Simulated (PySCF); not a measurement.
# One shape, several levels: GaHCl2 (SMILES [Cl][GaH][Cl])

Aim: a comparison of 6 runs (HF/3-21G, HF/def2-SVP, PBE0/def2-SVP, B3LYP/6-31G*, B3LYP/def2-TZVP, PBE0/def2-TZVP) of GaHCl2. 

Program for the calculation: PySCF 2.14.0.

1 further run of the same task is left out (set aside as unsound or not needed).

## Step 1: The molecule

GaHCl2 has 4 atoms, charge 0, and is taken as a singlet. SMILES: `[Cl][GaH][Cl]`. The coordinates come from a PBE0-D4/def2-TZVP relaxation.

Bond lengths: Cl1–Ga2 2.128 Å, Ga2–Cl3 2.128 Å, Ga2–H4 1.545 Å. Angles: Cl1–Ga2–Cl3 115.1°, Cl1–Ga2–H4 122.4°, Cl3–Ga2–H4 122.4°.

## Step 2: Energy and gradient at HF/3-21G (run 1)

Contents of geometry.xyz:

```xyz
4

Cl    -1.941100    -0.099200    -0.563400
Ga     0.104300     0.143900    -0.029400
Cl     1.031000    -1.579900     0.805800
H      0.861300     1.474900    -0.233300
```

Contents of run.py:

```python
import pyscf.grad
from pyscf import gto, scf

mol = gto.M(
    atom='geometry.xyz',
    max_memory=1860,
    basis='3-21g',
    verbose=4,
)

mf = scf.RHF(mol)
mf.conv_tol = 1e-10
mf.kernel()
if not mf.converged:
    mf = mf.newton().run(mf.mo_coeff, mf.mo_occ)

e_final = mf.e_tot
print('Final energy', e_final)
grad = mf.Gradients().kernel()
dip = mf.dip_moment()
pop, q = mf.mulliken_pop()
```

Run with:

```
$ OMP_NUM_THREADS=1 python run.py
```

The program printed:

```text
PySCF version 2.14.0

[... 56 lines left out ...]
converged SCF energy = -2829.12967600052
Final energy -2829.129676000516
[... 10 lines left out ...]
Dipole moment(X, Y, Z, Debye):  1.43108,  2.51593, -0.38514
[... 55 lines left out ...]
charge of    3H =     -0.13950
```

Run time: 12 s. Hardware: 1 thread of Intel Xeon at 2.50GHz (Skylake/Cascade Lake), shared host; peak memory 0.12 GiB.

## Step 3: Energy and gradient at HF/def2-SVP (run 2)

Contents of input.py:

```python
# [Cl][GaH][Cl]
from pyscf import gto

mol = gto.Mole()
mol.atom = 'Cl -1.941100 -0.099200 -0.563400; Ga 0.104300 0.143900 -0.029400; Cl 1.031000 -1.579900 0.805800; H 0.861300 1.474900 -0.233300'
mol.basis = 'def2-svp'
mol.max_memory = 1860
mol.verbose = 4
mol.spin = 0
mol.build()

calc0 = mol.RHF()
calc0.conv_tol = 1e-10
calc0.kernel()
if not calc0.converged:
    calc0 = calc0.newton().run(calc0.mo_coeff, calc0.mo_occ)

e_tot = calc0.e_tot
print('Final energy', e_tot)
grad = calc0.nuc_grad_method().kernel()
dip = calc0.dip_moment()
pop, q = calc0.mulliken_pop()
```

Run with:

```
$ OMP_NUM_THREADS=1 python input.py
```

The program printed:

```text
PySCF version 2.14.0

[... 58 lines left out ...]
converged SCF energy = -2842.40992667563
Final energy -2842.409926675628
[... 10 lines left out ...]
Dipole moment(X, Y, Z, Debye):  0.92795,  1.63131, -0.24968
[... 78 lines left out ...]
charge of    3H =     -0.15733
```

Run time: 17 s. Hardware: 1 thread of Intel Xeon at 2.50GHz (Skylake/Cascade Lake), shared host; peak memory 0.14 GiB.

## Step 4: Energy and gradient at PBE0/def2-SVP (run 3)

Contents of job.py:

```python
import pyscf.grad
from pyscf import gto, dft

mol = gto.M(
    atom=[
    ('Cl', (-1.941100, -0.099200, -0.563400)),
    ('Ga', (0.104300, 0.143900, -0.029400)),
    ('Cl', (1.031000, -1.579900, 0.805800)),
    ('H', (0.861300, 1.474900, -0.233300)),
],
    basis='def2-svp',
    verbose=3,
    max_memory=1860,
    charge=0,
)

mf = dft.RKS(mol)
mf.xc = 'pbe0'
mf.conv_tol = 1e-10
mf.grids.level = 5
mf.kernel()
if not mf.converged:
    mf = mf.newton().run(mf.mo_coeff, mf.mo_occ)

e_tot = mf.e_tot
print('E = %.10f Eh' % e_tot)
grad = mf.Gradients().kernel()
mf.analyze()
```

Run with:

```
$ OMP_NUM_THREADS=1 python job.py
```

The program printed:

```text
converged SCF energy = -2844.86929380397
[... 9 lines left out ...]
MO #1   energy= -372.925037859862  occ= 2
[... 8 lines left out ...]
MO #10  energy= -7.26865535658775  occ= 2
[... 8 lines left out ...]
MO #19  energy= -3.88351029251989  occ= 2
[... 8 lines left out ...]
MO #28  energy= -0.392919575347235 occ= 2
[... 8 lines left out ...]
MO #37  energy= 0.0892287655412343 occ= 0
[... 8 lines left out ...]
MO #46  energy= 0.450996268445333  occ= 0
[... 8 lines left out ...]
MO #55  energy= 0.82279799576252   occ= 0
[... 8 lines left out ...]
MO #64  energy= 1.26481230796208   occ= 0
[... 8 lines left out ...]
MO #73  energy= 2.42102847423453   occ= 0
[... 5 lines left out ...]
Dipole moment(X, Y, Z, Debye):  0.82183,  1.44474, -0.22114
```

Run time: 57 s. Hardware: 1 thread of Intel Xeon at 2.50GHz (Skylake/Cascade Lake), shared host; peak memory 0.71 GiB.

Runs 4 to 5 aren't shown in full; the table further down has their settings and results.

## Step 5: Energy and gradient at PBE0/def2-TZVP (run 6)

Contents of start.xyz:

```xyz
4
Cl2GaH
Cl    -1.941100    -0.099200    -0.563400
Ga     0.104300     0.143900    -0.029400
Cl     1.031000    -1.579900     0.805800
H      0.861300     1.474900    -0.233300
```

Contents of job.py:

```python
from pyscf import gto, dft

mol = gto.M(
    atom='start.xyz',
    max_memory=1860,
    basis='def2-tzvp',
    verbose=4,
)

calc0 = dft.RKS(mol, xc='pbe0')
calc0.grids.level = 5
calc0.conv_tol = 1e-10
calc0.kernel()
if not calc0.converged:
    calc0 = calc0.newton().run(calc0.mo_coeff, calc0.mo_occ)

energy = calc0.e_tot
print('E = %.10f Eh' % energy)
grad = calc0.nuc_grad_method().kernel()
calc0.analyze()
```

Run with:

```
$ OMP_NUM_THREADS=1 python job.py
```

The program printed:

```text
PySCF version 2.14.0

[... 90 lines left out ...]
DFT Exchange-Correlation Energy =     -131.471490664251576
[... 17 lines left out ...]
MO #16  energy= -5.61643960987609  occ= 2
[... 15 lines left out ...]
MO #32  energy= -0.337175680183713 occ= 2
[... 15 lines left out ...]
MO #48  energy= 0.354571702651223  occ= 0
[... 15 lines left out ...]
MO #64  energy= 0.786015601095187  occ= 0
[... 15 lines left out ...]
MO #80  energy= 1.76951876171812   occ= 0
[... 15 lines left out ...]
MO #96  energy= 2.10700376389594   occ= 0
[... 15 lines left out ...]
MO #112 energy= 2.56394753478044   occ= 0
[... 15 lines left out ...]
MO #128 energy= 24.9362728675071   occ= 0
[... 135 lines left out ...]
Dipole moment(X, Y, Z, Debye):  0.83934,  1.47551, -0.22585
```

Wall time 1.9 min (1 thread of Intel Xeon at 2.50GHz (Skylake/Cascade Lake), shared host); peak memory 1.4 GiB.

## Step 6: The series

| run | level | integration grid | Cartesian functions | energy (Eh) | dipole moment (D) | HOMO energy (eV) | LUMO energy (eV) | wall time |
| --- | --- | --- | --- | --- | --- | --- | --- | --- |
| 1 | HF/3-21G | – | no | -2829.129676 | 2.92 | -12.52 | 0.73 | 12 s |
| 2 | HF/def2-SVP | – | no | -2842.409927 | 1.89 | -12.29 | 1.30 | 17 s |
| 3 | PBE0/def2-SVP | 5 | no | -2844.869294 | 1.68 | -9.01 | -1.58 | 57 s |
| 4 | B3LYP/6-31G* (Cartesian functions) | 5 | yes | -2845.725534 | 1.81 | -8.82 | -2.00 | 85 s |
| 5 | B3LYP/def2-TZVP | 5 | no | -2846.069043 | 1.68 | -8.86 | -1.99 | 2.7 min |
| 6 | PBE0/def2-TZVP | 5 | no | -2845.433705 | 1.71 | -9.16 | -1.72 | 1.9 min |

## Step 7: Results

| quantity | value |
| --- | --- |
| run 6: total energy | -2845.43370 Eh |
| run 6: dipole moment | 1.71 D |
| run 6: HOMO energy | -9.16 eV |
| run 6: LUMO energy | -1.72 eV |
| run 6: HOMO–LUMO gap | 7.44 eV |
| run 6: largest force on an atom | 0.015 eV/Å |

The dipole moment (its size) runs from 1.68 D (PBE0/def2-SVP) to 2.92 D (HF/3-21G). The two ends differ in method and basis. The HOMO–LUMO gap runs from 6.82 eV (B3LYP/6-31G*) to 13.60 eV (HF/def2-SVP). Totals of different functionals can't be ranked against each other. All runs together took 7.5 min, the longest 2.7 min.
